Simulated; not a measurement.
# LiMgSbPt: one candidate structure, part 2 of 4

Aim: relax LiMgSbPt from this start, LaNiPO type (P4/nmm, No. 129), and see where it ends.

DFT PBE, scalar-relativistic, plane waves, PAW. The steps go on from the part before.

### 3 Rough relaxation on the coarse mesh

input.yaml

```yaml
crystal:
  lattice:
    - [4.119798393, 0.0, 0.0]
    - [0.0, 4.119798393, 0.0]
    - [0.0, 0.0, 8.2475388606]
  atoms:
    - { symbol: Li, position: [0.0, 0.0, 0.5] }
    - { symbol: Li, position: [0.5, 0.5, 0.5] }
    - { symbol: Mg, position: [0.5, 0.0, 0.1531] }
    - { symbol: Mg, position: [0.0, 0.5, 0.8469] }
    - { symbol: Sb, position: [0.5, 0.0, 0.626] }
    - { symbol: Sb, position: [0.0, 0.5, 0.374] }
    - { symbol: Pt, position: [0.0, 0.0, 0.0] }
    - { symbol: Pt, position: [0.5, 0.5, 0.0] }
basis:
  ecutwfc: 420
kpoints:
  mp_grid: { grid: [4, 4, 2] }
hamiltonian:
  xc: pbe
scf:
  occupations: { method: gaussian, width: 0.1 }
  lower_state_search: "off"
output:
  forces: true
  stress: true
  eigenvalues: true
relax:
  adjacent_minimum: "off"
  f_tol: 0.04
  max_steps: 70
  cell: { stress_tol: 0.4 }
```

On the command line:

```console
$ dft run input.yaml --threads 1 --pin off --max-ram 2560MiB --backend cpu --events-out ev --progress --plain --runs-dir out
```

The program printed:

```text
Warning: RAYON_NUM_THREADS=1 ignored (pool sized by the plan → 1); use --threads N
Engine: dft, aarch64-unknown-linux-gnu
Pseudopotentials: kind: paw
Pseudopotential: Li, paw, valence charge 3, recommended cutoff 420 eV (normal), Li.paw
Pseudopotential: Mg, paw, valence charge 10, recommended cutoff 420 eV (normal), Mg.paw
Pseudopotential: Sb, paw, valence charge 15, recommended cutoff 420 eV (normal), Sb.paw
Pseudopotential: Pt, paw, valence charge 18, recommended cutoff 420 eV (normal), Pt.paw
Functional definition: PBE
  parameter kappa = 0.804
  parameter beta = 0.06672455060314922
  exchange = pbe_x(kappa = kappa, mu = beta*pi^2/3)
  correlation = pbe_c(beta = beta)
Crystal: 8 atoms, lattice volume = 139.983 Å³
Basis set: ecut = 420 eV, 2763 PW (Γ), exchange–correlation on 60×60×120 points (8 copies of the dense FFT grid, shifted against one another)
Bands: 56, of which v1, the nominal top of the filled ones, is band 46 counted from 1 (45 counted from 0)
Symmetry: 16 space group operations
Space group: P4/nmm (ITA 129), of the structure as read, at distance tolerance 5.2e-5 Å
k-points: 12 of 32
Non-local potential: Li, projectors of the file, l = 0: 3, l = 1: 2, l = 2: 1
Non-local potential: Mg, projectors of the file, l = 0: 3, l = 1: 2, l = 2: 1
Non-local potential: Sb, projectors of the file, l = 0: 2, l = 1: 2, l = 2: 2, l = 3: 2
Non-local potential: Pt, projectors of the file, l = 0: 3, l = 1: 2, l = 2: 2, l = 3: 1
PAW form: soft (Blöchl's): semilocal exchange-correlation on the pseudo side does not see the compensation charge
PAW one-centre angular grid: Li, 110 points (default); XC on 64 Gauss nodes
PAW one-centre angular grid: Mg, 110 points (default); XC on 64 Gauss nodes
PAW one-centre angular grid: Sb, 590 points (default); XC on 64 Gauss nodes
PAW one-centre angular grid: Pt, 590 points (default); XC on 64 Gauss nodes
Initial density: superposition of atomic densities (neutral atoms: chi_scale 0, normalization atom), corrected by the library's trained network
Initial wavefunctions: pseudopotential atomic-orbital guess
Functional: x = pbe(κ = 0.804, μ = 0.2195149727645171), c = pbe(β = 0.06672455060314922)
SCF iter   1: F=—  HF=-42270.390266 eV  |F-HF|=—  |Δ(HF+E_count)|=         —  Δρ=3.34e-3  dr2=1.41e-2  ethr=1.77e-3  ⟨swp⟩=8.0  Hψ=2731  notcnv=0  defer=7
preconditioner: auto → Kerker (q_TF=auto, 2.544 Å⁻¹)  [metal: Δε(μ)=0.084 eV  Ē_g=7.504 eV  σ=0.100 eV  W_gap=0.42  n_scr=38 (ndim 8)  ℏωp=18.8 eV  f_vac=0.000  D(μ)=4.02/eV (n_scr^D=28)]
SCF iter   2: F=—  HF=-42270.388412 eV  |F-HF|=—  |Δ(HF+E_count)|=   1.85e-3  Δρ=1.93e-3  dr2=5.97e-3  ethr=1.53e-5  ⟨swp⟩=2.0  Hψ=1061  notcnv=0  defer=11
SCF iter   3: F=—  HF=-42270.387391 eV  |F-HF|=—  |Δ(HF+E_count)|=   1.02e-3  Δρ=4.03e-4  dr2=4.16e-4  ethr=6.48e-6  ⟨swp⟩=2.1  Hψ=842  notcnv=0  defer=11
SCF iter   4: F=—  HF=-42270.387331 eV  |F-HF|=—  |Δ(HF+E_count)|=   6.07e-5  Δρ=1.49e-4  dr2=4.83e-5  ethr=4.52e-7  ⟨swp⟩=2.1  Hψ=857  notcnv=0  defer=11
SCF iter   5: F=—  HF=-42270.387283 eV  |F-HF|=—  |Δ(HF+E_count)|=   4.75e-5  Δρ=4.57e-5  dr2=4.00e-6  ethr=5.25e-8  ⟨swp⟩=2.0  Hψ=935  notcnv=0  defer=11
SCF iter   6: F=—  HF=-42270.387283 eV  |F-HF|=—  |Δ(HF+E_count)|=   2.79e-8  Δρ=1.75e-5  dr2=5.45e-7  ethr=4.35e-9  ⟨swp⟩=2.2  Hψ=923  notcnv=0  defer=11
SCF iter   7: F=—  HF=-42270.387283 eV  |F-HF|=—  |Δ(HF+E_count)|=   8.67e-9  Δρ=7.62e-6  dr2=1.80e-7  ethr=1.09e-10  ⟨swp⟩=10.7  Hψ=3067  notcnv=0
SCF iter   8: F=-42270.387283 eV  HF=-42270.387283 eV  |F-HF|=6.27e-9  |Δ(HF+E_count)|=   1.89e-8  Δρ=2.27e-6  dr2=1.49e-8  ethr=1.09e-10  ⟨swp⟩=4.4  Hψ=2102  notcnv=0
SCF 1 converged in 8 iterations: F = -42270.387283 eV  dr2 = 1.49e-8
relax step   1: F+E_penalty+E_count = -42270.38728316 eV  Δ(F+E_penalty+E_count) = +0.000e0 eV  max|allowed force component| = 3.629e0 eV/Å  Δτ_max = 0.0000 Å  P = +18.534 GPa  Ω = 139.983 Å³  (8 SCF iters, dr2 threshold 1.00e-7 eV, accepted)
Crystal: 8 atoms, lattice volume = 147.780 Å³
Basis set: ecut = 420 eV, 2847 PW (Γ), exchange–correlation on 60×60×120 points (8 copies of the dense FFT grid, shifted against one another)
Initial density: handed on by an earlier stage of this run
Initial wavefunctions: those handed on with the density
iter 1 solved again at ethr=2.15e-4 eV; its pass at ethr=3.10e-3 eV (dr2=1.98e-1 eV) is discarded
SCF iter   1: F=—  HF=-42272.913950 eV  |F-HF|=—  |Δ(HF+E_count)|=         —  Δρ=1.27e-2  dr2=1.97e-1  ethr=2.15e-4  ⟨swp⟩=1.6  Hψ=3265  notcnv=0
preconditioner: auto → Kerker (q_TF=auto, 2.521 Å⁻¹)  [metal: Δε(μ)=0.083 eV  Ē_g=7.134 eV  σ=0.100 eV  W_gap=0.43  n_scr=38 (ndim 8)  ℏωp=18.3 eV  f_vac=0.000  D(μ)=2.90/eV (n_scr^D=16)]
SCF iter   2: F=—  HF=-42272.871987 eV  |F-HF|=—  |Δ(HF+E_count)|=   4.20e-2  Δρ=6.86e-3  dr2=7.92e-2  ethr=2.15e-4  ⟨swp⟩=1.6  Hψ=701  notcnv=0
SCF iter   3: F=—  HF=-42272.849641 eV  |F-HF|=—  |Δ(HF+E_count)|=   2.23e-2  Δρ=1.20e-3  dr2=5.60e-3  ethr=8.61e-5  ⟨swp⟩=2.0  Hψ=1176  notcnv=0
SCF iter   4: F=—  HF=-42272.848060 eV  |F-HF|=—  |Δ(HF+E_count)|=   1.58e-3  Δρ=4.13e-4  dr2=7.27e-4  ethr=6.09e-6  ⟨swp⟩=2.2  Hψ=863  notcnv=0
SCF iter   5: F=—  HF=-42272.847910 eV  |F-HF|=—  |Δ(HF+E_count)|=   1.50e-4  Δρ=1.39e-4  dr2=4.93e-5  ethr=7.90e-7  ⟨swp⟩=2.1  Hψ=983  notcnv=0
SCF iter   6: F=—  HF=-42272.847908 eV  |F-HF|=—  |Δ(HF+E_count)|=   2.47e-6  Δρ=6.95e-5  dr2=1.54e-5  ethr=5.36e-8  ⟨swp⟩=2.0  Hψ=1201  notcnv=0
SCF iter   7: F=—  HF=-42272.847905 eV  |F-HF|=—  |Δ(HF+E_count)|=   2.25e-6  Δρ=1.85e-5  dr2=8.16e-7  ethr=1.67e-8  ⟨swp⟩=2.5  Hψ=1047  notcnv=0
SCF iter   8: F=-42272.847905 eV  HF=-42272.847905 eV  |F-HF|=1.48e-7  |Δ(HF+E_count)|=   6.35e-8  Δρ=7.27e-6  dr2=1.76e-7  ethr=8.70e-10  ⟨swp⟩=6.2  Hψ=2620  notcnv=0
SCF 2 converged in 8 iterations: F = -42272.847905 eV  dr2 = 1.76e-7
relax step   2: F+E_penalty+E_count = -42272.84790513 eV  Δ(F+E_penalty+E_count) = -2.461e0 eV  max|allowed force component| = 2.519e0 eV/Å  Δτ_max = 0.1948 Å  P = +6.828 GPa  Ω = 147.780 Å³  energy of the carried Pulay correction = -1.527e-3 eV  (8 SCF iters, dr2 threshold 8.00e-7 eV, accepted)
Crystal: 8 atoms, lattice volume = 148.844 Å³
Basis set: ecut = 420 eV, 2863 PW (Γ), exchange–correlation on 60×60×120 points (8 copies of the dense FFT grid, shifted against one another)
iter 1 solved again at ethr=3.22e-4 eV; its pass at ethr=3.10e-3 eV (dr2=2.96e-1 eV) is discarded
SCF iter   1: F=—  HF=-42274.107653 eV  |F-HF|=—  |Δ(HF+E_count)|=         —  Δρ=1.23e-2  dr2=3.15e-1  ethr=3.22e-4  ⟨swp⟩=1.5  Hψ=2965  notcnv=0
preconditioner: auto → Resta (q_TF=auto, 2.518 Å⁻¹)  ε∞=7.7  [insulator: Δε(μ)=0.237 eV  Ē_g=7.060 eV  σ=0.100 eV  W_gap=0.67  n_scr=38 (ndim 8)  ℏωp=18.3 eV  f_vac=0.000  D(μ)=3.24/eV (n_scr^D=16)  ε∞_Penn≈7.7]
SCF iter   2: F=—  HF=-42274.060580 eV  |F-HF|=—  |Δ(HF+E_count)|=   4.71e-2  Δρ=6.37e-3  dr2=1.01e-1  ethr=3.22e-4  ⟨swp⟩=1.8  Hψ=689  notcnv=0
SCF iter   3: F=—  HF=-42274.041127 eV  |F-HF|=—  |Δ(HF+E_count)|=   1.95e-2  Δρ=8.76e-4  dr2=2.05e-3  ethr=1.09e-4  ⟨swp⟩=2.1  Hψ=1179  notcnv=0
SCF iter   4: F=—  HF=-42274.040694 eV  |F-HF|=—  |Δ(HF+E_count)|=   4.34e-4  Δρ=3.16e-4  dr2=3.00e-4  ethr=2.23e-6  ⟨swp⟩=1.8  Hψ=843  notcnv=0
SCF iter   5: F=—  HF=-42274.040565 eV  |F-HF|=—  |Δ(HF+E_count)|=   1.28e-4  Δρ=7.86e-5  dr2=1.14e-5  ethr=3.27e-7  ⟨swp⟩=2.0  Hψ=1058  notcnv=0
SCF iter   6: F=—  HF=-42274.040565 eV  |F-HF|=—  |Δ(HF+E_count)|=   9.58e-7  Δρ=2.19e-5  dr2=9.17e-7  ethr=1.24e-8  ⟨swp⟩=2.0  Hψ=1172  notcnv=0
SCF iter   7: F=-42274.040564 eV  HF=-42274.040564 eV  |F-HF|=2.70e-8  |Δ(HF+E_count)|=   1.03e-7  Δρ=5.42e-6  dr2=5.65e-8  ethr=8.70e-10  ⟨swp⟩=7.8  Hψ=2891  notcnv=0
SCF 3 converged in 7 iterations: F = -42274.040564 eV  dr2 = 5.65e-8
relax step   3: F+E_penalty+E_count = -42274.04056439 eV  Δ(F+E_penalty+E_count) = -1.193e0 eV  max|allowed force component| = 1.834e0 eV/Å  Δτ_max = 0.1948 Å  P = +2.636 GPa  Ω = 148.844 Å³  energy of the carried Pulay correction = -1.728e-3 eV  (7 SCF iters, dr2 threshold 8.00e-7 eV, accepted)
[... 12 lines left out ...]
relax step   4: F+E_penalty+E_count = -42274.78566153 eV  Δ(F+E_penalty+E_count) = -7.451e-1 eV  max|allowed force component| = 1.139e0 eV/Å  Δτ_max = 0.2000 Å  P = +0.629 GPa  Ω = 148.745 Å³  energy of the carried Pulay correction = -1.710e-3 eV  (7 SCF iters, dr2 threshold 8.00e-7 eV, accepted)
[... 10 lines left out ...]
relax step   5: F+E_penalty+E_count = -42275.16337817 eV  Δ(F+E_penalty+E_count) = -3.777e-1 eV  max|allowed force component| = 5.098e-1 eV/Å  Δτ_max = 0.2000 Å  P = -0.059 GPa  Ω = 149.149 Å³  energy of the carried Pulay correction = -1.786e-3 eV  (6 SCF iters, dr2 threshold 8.00e-7 eV, accepted)
[... 11 lines left out ...]
relax step   6: F+E_penalty+E_count = -42275.28477251 eV  Δ(F+E_penalty+E_count) = -1.214e-1 eV  max|allowed force component| = 5.534e-2 eV/Å  Δτ_max = 0.1916 Å  P = +0.597 GPa  Ω = 149.423 Å³  energy of the carried Pulay correction = -1.838e-3 eV  (6 SCF iters, dr2 threshold 8.00e-7 eV, accepted)
[... 12 lines left out ...]
relax step   7: F+E_penalty+E_count = -42275.29752660 eV  Δ(F+E_penalty+E_count) = -1.275e-2 eV  max|allowed force component| = 4.521e-2 eV/Å  Δτ_max = 0.0192 Å  P = +0.304 GPa  Ω = 150.097 Å³  energy of the carried Pulay correction = -1.964e-3 eV  (6 SCF iters, dr2 threshold 8.00e-7 eV, accepted)
[... 12 lines left out ...]
relax step   8: F+E_penalty+E_count = -42275.30286735 eV  Δ(F+E_penalty+E_count) = -5.341e-3 eV  max|allowed force component| = 1.630e-2 eV/Å  Δτ_max = 0.0078 Å  P = -0.043 GPa  Ω = 150.444 Å³  energy of the carried Pulay correction = -2.029e-3 eV  (6 SCF iters, dr2 threshold 6.70e-7 eV, accepted)
Initial wavefunctions: pseudopotential atomic-orbital guess (no wavefunctions were taken with the density)
iter 1 solved again at ethr=7.96e-8 eV; its pass at ethr=3.10e-3 eV (dr2=7.32e-5 eV) is discarded
SCF iter   1: F=—  HF=-42275.304366 eV  |F-HF|=—  |Δ(HF+E_count)|=         —  Δρ=1.57e-4  dr2=2.21e-6  ethr=7.96e-8  ⟨swp⟩=3.4  Hψ=4442  notcnv=0
preconditioner: auto → Resta (q_TF=auto, 2.514 Å⁻¹)  ε∞=7.3  [insulator: Δε(μ)=0.106 eV  Ē_g=7.231 eV  σ=0.100 eV  W_gap=0.54  n_scr=38 (ndim 8)  ℏωp=18.2 eV  f_vac=0.000  D(μ)=3.01/eV (n_scr^D=16)  ε∞_Penn≈7.3]
SCF iter   2: F=—  HF=-42275.304488 eV  |F-HF|=—  |Δ(HF+E_count)|=   1.22e-4  Δρ=7.92e-5  dr2=5.18e-7  ethr=2.40e-9  ⟨swp⟩=2.0  Hψ=1221  notcnv=0
SCF iter   3: F=—  HF=-42275.304530 eV  |F-HF|=—  |Δ(HF+E_count)|=   4.16e-5  Δρ=4.46e-6  dr2=6.53e-9  ethr=5.64e-10  ⟨swp⟩=2.0  Hψ=1226  notcnv=0
iter 4 did not close the SCF: its close was put off for the readings that it lacked (scf_convergence_deferred on its scf_iter line)
SCF iter   4: F=-42275.304530 eV  HF=-42275.304530 eV  |F-HF|=2.18e-11  |Δ(HF+E_count)|=   1.03e-7  Δρ=5.51e-7  dr2=2.84e-10  ethr=7.10e-12  ⟨swp⟩=2.0  Hψ=1197  notcnv=0
iter 5 did not close the SCF: its close was put off for the readings that it lacked (scf_convergence_deferred on its scf_iter line)
SCF iter   5: F=-42275.304530 eV  HF=-42275.304530 eV  |F-HF|=1.46e-11  |Δ(HF+E_count)|=  9.46e-11  Δρ=1.66e-7  dr2=4.29e-11  ethr=1.00e-12  ⟨swp⟩=2.0  Hψ=864  notcnv=0
SCF iter   6: F=-42275.304530 eV  HF=-42275.304530 eV  |F-HF|=0.00e0  |Δ(HF+E_count)|=  7.28e-12  Δρ=3.74e-8  dr2=3.15e-12  ethr=1.00e-12  ⟨swp⟩=2.6  Hψ=1736  notcnv=0
SCF 9 converged in 6 iterations: F = -42275.304530 eV  dr2 = 3.15e-12
relax step   9: F+E_penalty+E_count = -42275.30452989 eV  Δ(F+E_penalty+E_count) = -1.663e-3 eV  max|allowed force component| = 1.593e-2 eV/Å  Δτ_max = 0.0000 Å  P = -0.047 GPa  Ω = 150.444 Å³  stress off target by 1.83e-1 GPa  SCF on the basis re-selected at this cell (its energy is not comparable with the rows above)  (6 SCF iters)
basis re-selected at this cell: Δ(F+E_penalty+E_count) = -1.663e-3 eV, ΔP = -0.004 GPa vs the last step (what re-selecting the basis moved, of the pressure what is left beyond the Pulay correction that the steps carried, after the strain that the cell walked since its last selection, with what the two solves' SCF thresholds leave and, on support functions, any second-order correction that the steps lacked; it is no measure of the basis error at this ecutwfc). This SCF's stress stands 1.83e-1 GPa from its target on what of the cell is left free (relax.cell.stress_tol is 4.00e-1 GPa) and its largest allowed force component is 1.59e-2 eV/Å (relax.f_tol is 4.00e-2 eV/Å): within both
SCF converged after 6 iterations
Free energy (F): -42275.304530 eV
Harris-Foulkes:  -42275.304530 eV  (|F-HF|=0.00e0)
Internal energy: -42275.289485 eV  (E = F + TS)
E sigma→0 (E₀):  -42275.297007 eV
Entropy (-TS):   -0.015045 eV (-1.881 meV/atom)
Fermi energy:    11.119105 eV
--- Per-component energies (eV) ---
  E_band       = -1716.265766
  E_kinetic    = 1891.662172
  E_local      = -13795.405576  (includes V_loc(G=0)·N_el)
  E_nonlocal   = 1252.055826
  E_hartree    = 5746.188109
  E_xc         = -881.689155
  E_vxc        = -903.198989  (∫ρ·V_xc dr)
  E_paw        = -28689.434396  (= ΣΔE_a)
  E_vpaw       = -1653.755887  (= ΣTr[D̂ρ^β])
  E_aug_tail   = 0.000409  (compensation charges beyond the density's cutoff)
  E_ewald      = -7798.666875
  E_smearing   = -0.015045  (= −TS)
  E_closure    = -0.000000  (closes the sum)
  Σ components = -42275.304530   (vs F -42275.304530, Δ=0.00e0)
--- Forces (eV/Å), atoms counted from 1 ---
  atom   1  Li     0.00000000     0.00000000     0.00000000
  atom   2  Li     0.00000000     0.00000000    -0.00000000
  atom   3  Mg     0.00000000     0.00000000    -0.00700384
  atom   4  Mg     0.00000000     0.00000000     0.00700384
  atom   5  Sb     0.00000000     0.00000000    -0.01593020
  atom   6  Sb     0.00000000     0.00000000     0.01593020
  atom   7  Pt     0.00000000     0.00000000     0.00000000
  atom   8  Pt     0.00000000     0.00000000     0.00000000
  max |Σ_I F_I| component: 0.00e0 eV/Å
--- Stress (GPa, compression-positive) ---
        0.020927       0.000000       0.000000
        0.000000       0.020927       0.000000
        0.000000       0.000000      -0.183381
  P = ⅓ Tr σ = -0.0472 GPa (-0.472 kbar)
--- Band table (eV; the first three rows and the last of 12) ---
  k-point 0: bands = ["-86.7827", "-86.7774", "-64.7231", "-64.7231", "-41.0879", "-41.0879", "-41.0660", "-41.0501", "-41.0083", "-41.0083", "-35.3621", "-35.3490", "-31.4777", "-31.4777", "-31.4775", "-31.4775", "-31.4775", "-31.4769", "-18.0247", "-18.0246", "-18.0199", "-18.0199", "-18.0199", "-18.0199", "-18.0082", "-18.0080", "-18.0046", "-18.0038", "0.0519", "1.0126", "4.6945", "5.8973", "6.6652", "6.6652", "6.7783", "7.8521", "8.3183", "8.5231", "8.5231", "9.2800", "9.2800", "9.5723", "9.7808", "10.3880", "10.7937", "11.7024", "11.7024", "11.7411", "13.4045", "13.4714", "13.4714", "13.6734", "15.1913", "16.2604", "16.4545", "17.0932"]
  k-point 1: bands = ["-86.7827", "-86.7774", "-64.7231", "-64.7231", "-41.0879", "-41.0879", "-41.0660", "-41.0501", "-41.0083", "-41.0083", "-35.3621", "-35.3490", "-31.4777", "-31.4777", "-31.4775", "-31.4775", "-31.4775", "-31.4769", "-18.0246", "-18.0246", "-18.0203", "-18.0203", "-18.0195", "-18.0195", "-18.0081", "-18.0080", "-18.0048", "-18.0036", "0.1579", "0.8233", "5.0905", "5.7271", "6.6242", "6.6242", "6.7784", "8.2428", "8.2750", "8.3118", "8.6353", "8.6353", "9.5252", "9.5252", "9.7808", "10.7825", "10.7825", "10.7937", "11.1849", "12.2079", "13.5477", "13.6147", "13.7162", "15.1442", "15.1442", "16.0827", "16.0827", "16.7503"]
  k-point 2: bands = ["-86.7820", "-86.7782", "-64.7231", "-64.7231", "-41.0767", "-41.0763", "-41.0637", "-41.0525", "-41.0204", "-41.0200", "-35.3601", "-35.3509", "-31.4780", "-31.4778", "-31.4777", "-31.4775", "-31.4772", "-31.4769", "-18.0239", "-18.0239", "-18.0204", "-18.0204", "-18.0199", "-18.0199", "-18.0086", "-18.0084", "-18.0027", "-18.0021", "0.4327", "1.1849", "5.1221", "5.9822", "6.1149", "6.8598", "6.8815", "7.1122", "7.9541", "8.2293", "8.2381", "8.8751", "8.9777", "9.2676", "9.6322", "9.9068", "10.5422", "11.7178", "11.7471", "11.7777", "13.4426", "14.5163", "14.6851", "14.7040", "15.4837", "15.7982", "16.3221", "16.3621"]
  k-point 11: bands = ["-86.7801", "-86.7801", "-64.7231", "-64.7231", "-41.0963", "-41.0963", "-41.0581", "-41.0581", "-41.0013", "-41.0013", "-35.3554", "-35.3554", "-31.4784", "-31.4784", "-31.4777", "-31.4777", "-31.4768", "-31.4768", "-18.0218", "-18.0218", "-18.0214", "-18.0214", "-18.0202", "-18.0202", "-18.0105", "-18.0105", "-17.9972", "-17.9972", "1.6924", "1.6924", "5.1655", "5.1655", "6.8812", "6.8812", "7.1720", "7.1720", "7.3429", "7.3429", "7.7477", "7.7477", "8.6071", "8.6071", "9.1310", "9.1310", "10.6796", "10.6796", "11.5753", "11.5753", "12.7664", "12.7664", "13.7340", "13.7340", "14.0081", "14.0081", "19.2510", "19.2510"]
--- Relaxed structure (8 steps of the walk, 8 accepted, 1 SCFs on fresh bases) ---
  F+E_penalty+E_count = -42275.30452989 eV   max|allowed force component| = 1.593e-2 eV/Å   (the final SCF, on the basis selected at the relaxed cell)
  cell:  # Å, volume = 150.4444 Å³
    - [4.3101684815900905, 7.640603934115178e-35, 0.0]
    - [7.640603934115178e-35, 4.3101684815900905, 0.0]
    - [0.0, 0.0, 8.098180431671205]
  atoms:
    - { symbol: Li, position: [-6.871899627947191e-34, -1.6478269874573628e-34, 0.5] }
    - { symbol: Li, position: [0.5, 0.5, 0.5] }
    - { symbol: Mg, position: [0.5, 2.586214124933082e-35, 0.2067436110629665] }
    - { symbol: Mg, position: [1.995641971823363e-34, 0.5, 0.7932563889370333] }
    - { symbol: Sb, position: [0.5, 2.0749061249463125e-35, 0.7470676636647898] }
    - { symbol: Sb, position: [3.7961765717767746e-34, 0.5, 0.25293233633521023] }
    - { symbol: Pt, position: [2.061381571821662e-34, 2.102982412445586e-34, -4.206645170873694e-19] }
    - { symbol: Pt, position: [0.5, 0.5, -4.206645170873695e-19] }
```

Wall time 75 s (1 thread of Arm Neoverse V1, shared host); peak memory 0.45 GiB.

Relaxation path:

| step | energy from step 1 (eV/cell) | largest force component (eV/Å) | pressure (GPa) | volume (Å³) |
| --- | --- | --- | --- | --- |
| 1 | 0.0000 | 3.6285 | 18.53 | 139.98 |
| 2 | -2.4606 | 2.5189 | 6.83 | 147.78 |
| 3 | -3.6533 | 1.8342 | 2.64 | 148.84 |
| 4 | -4.3984 | 1.1385 | 0.63 | 148.74 |
| 5 | -4.7761 | 0.5098 | -0.06 | 149.15 |
| 6 | -4.8975 | 0.0553 | 0.60 | 149.42 |
| 7 | -4.9102 | 0.0452 | 0.30 | 150.10 |
| 8 | -4.9156 | 0.0163 | -0.04 | 150.44 |
| 9 | -4.9172 | 0.0159 | -0.05 | 150.44 |

Step 1 is the start. Step 9 repeats the geometry before it on a plane-wave basis chosen anew for that cell, so its energy need not be comparable with the rows above.

|  | before | after | change |
| --- | --- | --- | --- |
| a (Å) | 4.120 | 4.310 | +4.6 % |
| b (Å) | 4.120 | 4.310 | +4.6 % |
| c (Å) | 8.248 | 8.098 | -1.8 % |
| volume (Å³/atom) | 17.50 | 18.81 | +7.5 % |
| shortest distance (Å) | 2.307 | 2.729 | +18.3 % |
| space group (0.01 Å) | P4/nmm | P4/nmm | same |

Forces and stress were held to the start's 16 operations: a distortion of lower symmetry was not tested.

[end of part 2 of 4]
